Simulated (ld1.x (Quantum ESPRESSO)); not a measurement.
**Changing the settings of a TM potential for Tb**

One potential is built and tested. Then one design choice at a time is changed, to learn what it costs or gains.

Method: ld1.x (Quantum ESPRESSO) 7.5, PBE, scalar-relativistic.

2 further runs of the same task are left out: 1 that didn't finish, 1 set aside as unsound or not needed.

### Step 1. Starting point

The settings as typed:

| Property | Result |
| --- | --- |
| element | terbium (Tb, Z = 65) |
| type | norm-conserving Troullier–Martins (Kleinman–Bylander form) |
| frozen core | [Xe] |
| valence charge | 11 |
| reference configuration | 4f9 5d0 6s1.75 6p0 (charge +0.25) |
| partial waves | 6s (bound): rc 3.35 bohr; 5d (bound, empty): rc 2.80 bohr; 4f (bound): rc 1.20 bohr; 6p (bound, empty): rc 4.20 bohr |
| local potential | the p channel |
| core correction | not asked for |

### Step 2. The first potential

Input file Tb.in:

```
 &input
   title='Tb', zed=65., rel=1, dft='PBE', iswitch=3,
   config='[Xe] 4f9 5d0 6s1.75 6p0',
   nld=4, rlderiv=4.55, eminld=-2.0, emaxld=5.0, deld=0.02
 /
 &inputp
   pseudotype=2, tm=.true., lloc=1,
   nlcc=.false.,
   file_pseudopw='Tb.UPF', file_wfcaegen='ae.wfc', file_wfcncgen='nc.wfc', file_beta='beta', file_chi='chi'
 /
4
6S  1  0   1.75   0.00  3.35  3.35  0.0
5D  3  2   0.00   0.00  2.80  2.80  0.0
4F  4  3   9.00   0.00  1.20  1.20  0.0
6P  2  1   0.00   0.00  4.20  4.20  0.0
 &test
   configts(1)='4f9 5d0 6s1.75 6p0'
 /
```

Started as:

```bash
$ ld1.x < Tb.in > Tb.out
```

What the program wrote to Tb.out (without the banner and most projector matrices):

```text
     Program LD1 v.7.5
     --------------------------- All-electron run ----------------------------

     Tb
     scalar relativistic calculation

     atomic number is 65.00
     dft =PBE   lsd =0 sic =0 latt =0  beta=0.20 tr2=1.0E-14
     Exchange-correlation= PBE
                           (   1   4   3   4   0   0   0)
     mesh =1263 r(mesh) =  99.54529 a.u. xmin = -7.00 dx = 0.01250
     1 Ry =  13.60569312 eV, c = 137.03599908

     n l     nl                  e(Ry)          e(Ha)          e(eV)
     1 0     1S 1( 2.00)     -3811.9142     -1905.9571    -51863.7347
     2 0     2S 1( 2.00)      -631.9789      -315.9894     -8598.5107
     2 1     2P 1( 6.00)      -561.5366      -280.7683     -7640.0940
     3 0     3S 1( 2.00)      -140.2527       -70.1263     -1908.2347
     3 1     3P 1( 6.00)      -118.5328       -59.2664     -1612.7205
     4 0     4S 1( 2.00)       -27.8633       -13.9317      -379.0998
     4 1     4P 1( 6.00)       -20.7143       -10.3571      -281.8319
     3 2     3D 1(10.00)       -90.2519       -45.1259     -1227.9393
     5 0     5S 1( 2.00)        -3.5991        -1.7996       -48.9687
     5 1     5P 1( 6.00)        -1.9340        -0.9670       -26.3132
     4 2     4D 1(10.00)       -10.9062        -5.4531      -148.3865
     4 3     4F 1( 9.00)        -0.3308        -0.1654        -4.5002
     5 2     5D 1( 0.00)        -0.1914        -0.0957        -2.6045
     6 0     6S 1( 1.75)        -0.3600        -0.1800        -4.8982
     6 1     6P 1( 0.00)        -0.1585        -0.0792        -2.1562

     final scf error:  8.0E-15 reached in  31 iterations

     Etot =  -23417.811136 Ry,  -11708.905568 Ha, -318615.551935 eV

     Ekin =   25206.908328 Ry,   12603.454164 Ha,  342957.459296 eV
     Encl =  -57225.343543 Ry,  -28612.671772 Ha, -778590.463105 eV
     Eh   =    9112.302018 Ry,    4556.151009 Ha,  123979.184902 eV
     Exc  =    -511.677940 Ry,    -255.838970 Ha,   -6961.733028 eV

     normalization and overlap integrals

     s(1S/1S) =  1.000000  <r> =   0.0215  <r2> =    0.0006  r(max) =   0.0136
     s(2S/2S) =  1.000000  <r> =   0.0915  <r2> =    0.0099  r(max) =   0.0772
     s(2P/2P) =  1.000000  <r> =   0.0809  <r2> =    0.0080  r(max) =   0.0632
     s(3S/3S) =  1.000000  <r> =   0.2393  <r2> =    0.0655  r(max) =   0.2205
     s(3P/3P) =  1.000000  <r> =   0.2381  <r2> =    0.0657  r(max) =   0.2150
     s(4S/4S) =  1.000000  <r> =   0.5414  <r2> =    0.3309  r(max) =   0.5031
     s(4P/4P) =  1.000000  <r> =   0.5736  <r2> =    0.3743  r(max) =   0.5289
     s(3D/3D) =  1.000000  <r> =   0.2165  <r2> =    0.0551  r(max) =   0.1761
     s(5S/5S) =  1.000000  <r> =   1.3267  <r2> =    1.9829  r(max) =   1.1772
     s(5P/5P) =  1.000000  <r> =   1.5727  <r2> =    2.8200  r(max) =   1.3507
     s(4D/4D) =  1.000000  <r> =   0.6238  <r2> =    0.4517  r(max) =   0.5491
     s(4F/4F) =  1.000000  <r> =   0.9083  <r2> =    1.1549  r(max) =   0.5561
     s(5D/5D) =  1.000000  <r> =   3.2170  <r2> =   13.0171  r(max) =   2.0920
     s(6S/6S) =  1.000000  <r> =   4.0486  <r2> =   18.6032  r(max) =   3.4491
     s(6P/6P) =  1.000000  <r> =   5.5760  <r2> =   35.5310  r(max) =   4.6558

     ------------------------ End of All-electron run ------------------------

     --------------------- Generating NC pseudopotential ---------------------

      Generating local pot.: lloc=1, matching radius rcloc =   4.2000

      Wfc   6S  rcut= 3.322  Using Troullier-Martins method

      Wfc   5D  rcut= 2.789  Using Troullier-Martins method

      Wfc   4F  rcut= 1.192  Using Troullier-Martins method

     ------------------- End of pseudopotential generation -------------------

     [... the all-electron block is printed once more ...]


     Computing logarithmic derivative in   4.56940
     Computing logarithmic derivative in   4.56940
     Computing the partial wave expansion
     R is outside the sphere for l=    0 j= 0.00
       no projector for channel:   1
     R is outside the sphere for l=    2 j= 0.00
     R is outside the sphere for l=    3 j= 0.00

     ---------------------- Testing the pseudopotential ----------------------

     Tb
     scalar relativistic calculation

     atomic number is 65.00   valence charge is 11.00
     dft =PBE   lsd =0 sic =0 latt =0  beta=0.20 tr2=1.0E-14
     mesh =1263 r(mesh) =  99.54529 xmin = -7.00 dx = 0.01250

     n l     nl             e AE (Ry)        e PS (Ry)    De AE-PS (Ry)
     4 3     4F   1( 9.00)       -0.33076       -0.33074       -0.00002
     3 2     5D   1( 0.00)       -0.19143       -0.19143        0.00000
     1 0     6S   1( 1.75)       -0.36001       -0.36001        0.00000
     2 1     6P   1( 0.00)       -0.15848       -0.15848        0.00000

     eps = 3.7E-15  iter = 15

     Etot =  -23417.811136 Ry,  -11708.905568 Ha, -318615.551935 eV
     Etotps =   -90.326690 Ry,     -45.163345 Ha,   -1228.957231 eV

     Ekin =     273.462392 Ry,     136.731196 Ha,    3720.645388 eV
     Encl =    -162.178923 Ry,     -81.089461 Ha,   -2206.556654 eV
     Ehrt =      91.282639 Ry,      45.641319 Ha,    1241.963572 eV
     Ecxc =     -15.600444 Ry,      -7.800222 Ha,    -212.254855 eV
     Epseu=    -277.292355 Ry,    -138.646177 Ha,   -3772.754682 eV

     ---------------------- End of pseudopotential test ----------------------
```

Run time: 1.9 s. Hardware: 1 thread, shared host. (Generation and the later configuration tests together.)

All-electron and pseudo partial waves u(r) = r·R(r), from the program's wave files:

```csv
r (bohr),6s AE,6s PS
0.210,-0.0885,0.0121
0.420,0.1557,0.0254
0.630,-0.0041,0.0411
0.840,-0.1993,0.0607
1.050,-0.2557,0.0858
1.260,-0.1987,0.1181
1.470,-0.0832,0.1591
1.680,0.0499,0.2092
1.890,0.1773,0.2674
2.100,0.2877,0.3307
2.310,0.3775,0.3938
2.520,0.4466,0.4511
2.730,0.4969,0.4976
2.940,0.5310,0.5310
3.150,0.5514,0.5514
3.360,0.5606,0.5606
3.570,0.5604,0.5604
3.780,0.5525,0.5525
3.990,0.5384,0.5384
4.200,0.5194,0.5194
4.410,0.4967,0.4967
4.620,0.4714,0.4714
4.830,0.4444,0.4444
5.040,0.4166,0.4166
5.250,0.3887,0.3887
5.460,0.3610,0.3610
```

### Step 3. Testing the new file in other configurations

Input file Tb.test.in:

```
 &input
   title='Tb', zed=65., rel=1, dft='PBE', iswitch=2,
   config='[Xe] 4f9 5d0 6s1.75 6p0'
 /
 &test
   file_pseudo='Tb.UPF', nconf=8,
   configts(1)='4f9 5d0 6s1.75 6p0',
   configts(2)='4f9 5d0 6s2 6p0',
   configts(3)='4f9 5d0 6s1 6p0',
   configts(4)='4f9 5d0 6s0 6p0',
   configts(5)='4f7 5d0 6s0 6p0',
   configts(6)='4f8 5d1 6s2 6p0',
   configts(7)='4f9 5d1 6s1 6p0',
   configts(8)='4f8 5d1 6s1 6p0'
 /
```

Started as:

```bash
$ ld1.x < Tb.test.in > Tb.test.out
```

Tb.test.out, the pseudopotential blocks, each with the warnings that came before it:

```text
     ---------------------- Testing the pseudopotential ----------------------

     Tb
     scalar relativistic calculation

     atomic number is 65.00   valence charge is 11.00
     dft =PBE   lsd =0 sic =0 latt =0  beta=0.20 tr2=1.0E-14
     mesh =1263 r(mesh) =  99.54529 xmin = -7.00 dx = 0.01250

     n l     nl             e AE (Ry)        e PS (Ry)    De AE-PS (Ry)
     4 3     4F   1( 9.00)       -0.33076       -0.33074       -0.00002
     3 2     5D   1( 0.00)       -0.19143       -0.19143        0.00000
     1 0     6S   1( 1.75)       -0.36001       -0.36001        0.00000
     2 1     6P   1( 0.00)       -0.15848       -0.15848        0.00000

     eps = 6.3E-15  iter = 18

     Etot =  -23417.811136 Ry,  -11708.905568 Ha, -318615.551935 eV
     Etotps =   -90.326691 Ry,     -45.163345 Ha,   -1228.957232 eV

     Ekin =     273.462392 Ry,     136.731196 Ha,    3720.645392 eV
     Encl =    -162.178923 Ry,     -81.089461 Ha,   -2206.556655 eV
     Ehrt =      91.282639 Ry,      45.641319 Ha,    1241.963574 eV
     Ecxc =     -15.600444 Ry,      -7.800222 Ha,    -212.254855 eV
     Epseu=    -277.292355 Ry,    -138.646178 Ha,   -3772.754688 eV

     ---------------------- End of pseudopotential test ----------------------

     ---------------------- Testing the pseudopotential ----------------------

     Tb
     [...]
     n l     nl             e AE (Ry)        e PS (Ry)    De AE-PS (Ry)
     4 3     4F   1( 9.00)       -0.22265       -0.22343        0.00078
     3 2     5D   1( 0.00)       -0.09556       -0.09576        0.00020
     1 0     6S   1( 2.00)       -0.27228       -0.27244        0.00016
     2 1     6P   1( 0.00)       -0.08613       -0.08605       -0.00008

     eps = 5.5E-15  iter = 31

     Etot =  -23417.890058 Ry,  -11708.945029 Ha, -318616.625721 eV
     Etotps =   -90.405676 Ry,     -45.202838 Ha,   -1230.031891 eV
     dEtot_ae =      -0.078922 Ry
     dEtot_ps =      -0.078986 Ry,   Delta E=       0.000064 Ry

     [...]
     ---------------------- End of pseudopotential test ----------------------

     Warning: n=4, l=3 expected 0 nodes, found 1
     ---------------------- Testing the pseudopotential ----------------------

     Tb
     [...]
     n l     nl             e AE (Ry)        e PS (Ry)    De AE-PS (Ry)
     4 3     4F   1( 9.00)       -0.68946       -0.68693       -0.00253
     3 2     5D   1( 0.00)       -0.51132       -0.50791       -0.00342
     1 0     6S   1( 1.00)       -0.64230       -0.63757       -0.00473
     2 1     6P   1( 0.00)       -0.39677       -0.39434       -0.00243

     eps = 9.0E-15  iter = 31

     Etot =  -23417.437082 Ry,  -11708.718541 Ha, -318610.462666 eV
     Etotps =   -89.953610 Ry,     -44.976805 Ha,   -1223.881213 eV
     dEtot_ae =       0.374054 Ry
     dEtot_ps =       0.373081 Ry,   Delta E=       0.000974 Ry

     [...]
     ---------------------- End of pseudopotential test ----------------------

     ---------------------- Testing the pseudopotential ----------------------

     Tb
     [...]
     n l     nl             e AE (Ry)        e PS (Ry)    De AE-PS (Ry)
     4 3     4F   1( 9.00)       -1.23653       -1.22977       -0.00676  !
     3 2     5D   1( 0.00)       -0.99868       -0.97341       -0.02528  !
     1 0     6S   1( 0.00)       -1.05344       -1.01488       -0.03856  !
     2 1     6P   1( 0.00)       -0.73916       -0.70592       -0.03324  !

     eps = 1.0E-14  iter =  7

     Etot =  -23416.590081 Ry,  -11708.295041 Ha, -318598.938634 eV
     Etotps =   -89.125896 Ry,     -44.562948 Ha,   -1212.619595 eV
     dEtot_ae =       1.221055 Ry
     dEtot_ps =       1.200794 Ry,   Delta E=       0.020261 Ry

     [...]
     ---------------------- End of pseudopotential test ----------------------

     Warning: n=1, l=0 expected 0 nodes, found 1
     Warning: n=3, l=2 expected 0 nodes, found 1
     ---------------------- Testing the pseudopotential ----------------------

     Tb
     [...]
     n l     nl             e AE (Ry)        e PS (Ry)    De AE-PS (Ry)
     4 3     4F   1( 7.00)       -3.99400       -4.68360        0.68960  !
     3 2     5D   1( 0.00)       -2.76209       -2.81531        0.05322  !
     1 0     6S   1( 0.00)       -2.38020       -2.65389        0.27369  !
     2 1     6P   1( 0.00)       -1.89022       -1.88892       -0.00130

     eps = 8.6E-15  iter =  7

     Etot =  -23411.487406 Ry,  -11705.743703 Ha, -318529.513201 eV
     Etotps =   -83.351390 Ry,     -41.675695 Ha,   -1134.053429 eV
     dEtot_ae =       6.323730 Ry
     dEtot_ps =       6.975301 Ry,   Delta E=      -0.651571 Ry

     [...]
     ---------------------- End of pseudopotential test ----------------------

     ---------------------- Testing the pseudopotential ----------------------

     Tb
     [...]
     n l     nl             e AE (Ry)        e PS (Ry)    De AE-PS (Ry)
     4 3     4F   1( 8.00)       -0.65926       -0.90596        0.24669  !
     3 2     5D   1( 1.00)       -0.17811       -0.20683        0.02872  !
     1 0     6S   1( 2.00)       -0.30826       -0.30469       -0.00356
     2 1     6P   1( 0.00)       -0.09790       -0.08836       -0.00953  !

     eps = 3.9E-15  iter = 30

     Etot =  -23417.588581 Ry,  -11708.794291 Ha, -318612.523920 eV
     Etotps =   -89.998836 Ry,     -44.999418 Ha,   -1224.496542 eV
     dEtot_ae =       0.222555 Ry
     dEtot_ps =       0.327855 Ry,   Delta E=      -0.105300 Ry

     [...]
     ---------------------- End of pseudopotential test ----------------------

     ---------------------- Testing the pseudopotential ----------------------

     Tb
     [...]
     n l     nl             e AE (Ry)        e PS (Ry)    De AE-PS (Ry)
     4 3     4F   1( 9.00)       -0.16516       -0.14573       -0.01942  !
     3 2     5D   1( 1.00)       -0.06939       -0.06942        0.00004
     1 0     6S   1( 1.00)       -0.25509       -0.25399       -0.00110
     2 1     6P   1( 0.00)       -0.08227       -0.08242        0.00015

     eps = 9.5E-15  iter = 27

     Etot =  -23417.708250 Ry,  -11708.854125 Ha, -318614.152090 eV
     Etotps =   -90.224307 Ry,     -45.112153 Ha,   -1227.564231 eV
     dEtot_ae =       0.102887 Ry
     dEtot_ps =       0.102384 Ry,   Delta E=       0.000503 Ry

     [...]
     ---------------------- End of pseudopotential test ----------------------

     ---------------------- Testing the pseudopotential ----------------------

     Tb
     [...]
     n l     nl             e AE (Ry)        e PS (Ry)    De AE-PS (Ry)
     4 3     4F   1( 8.00)       -1.12924       -1.38560        0.25636  !
     3 2     5D   1( 1.00)       -0.61295       -0.65131        0.03837  !
     1 0     6S   1( 1.00)       -0.69123       -0.69253        0.00130
     2 1     6P   1( 0.00)       -0.42439       -0.41367       -0.01072  !

     eps = 6.2E-16  iter = 24

     Etot =  -23417.093047 Ry,  -11708.546524 Ha, -318605.781834 eV
     Etotps =   -89.504062 Ry,     -44.752031 Ha,   -1217.764807 eV
     dEtot_ae =       0.718089 Ry
     dEtot_ps =       0.822628 Ry,   Delta E=      -0.104539 Ry

     [...]
     ---------------------- End of pseudopotential test ----------------------
```

The tests as a table, with energies relative to 4f9 5d0 6s1.75 6p0. A star marks tests that logged a warning.

```csv
valence configuration,charge,ΔE all-electron (eV),error AE − PS (meV)
4f9 5d0 6s2 6p0,0,-1.074,+0.9
4f9 5d0 6s1 6p0 *,+1,5.089,+13
4f9 5d0 6s0 6p0,+2,16.613,+276
4f7 5d0 6s0 6p0 *,+4,86.039,-8865
4f8 5d1 6s2 6p0,0,3.028,-1433
4f9 5d1 6s1 6p0,0,1.400,+6.8
4f8 5d1 6s1 6p0,+1,9.770,-1422
```

(Part 1 of 2 ends here.)
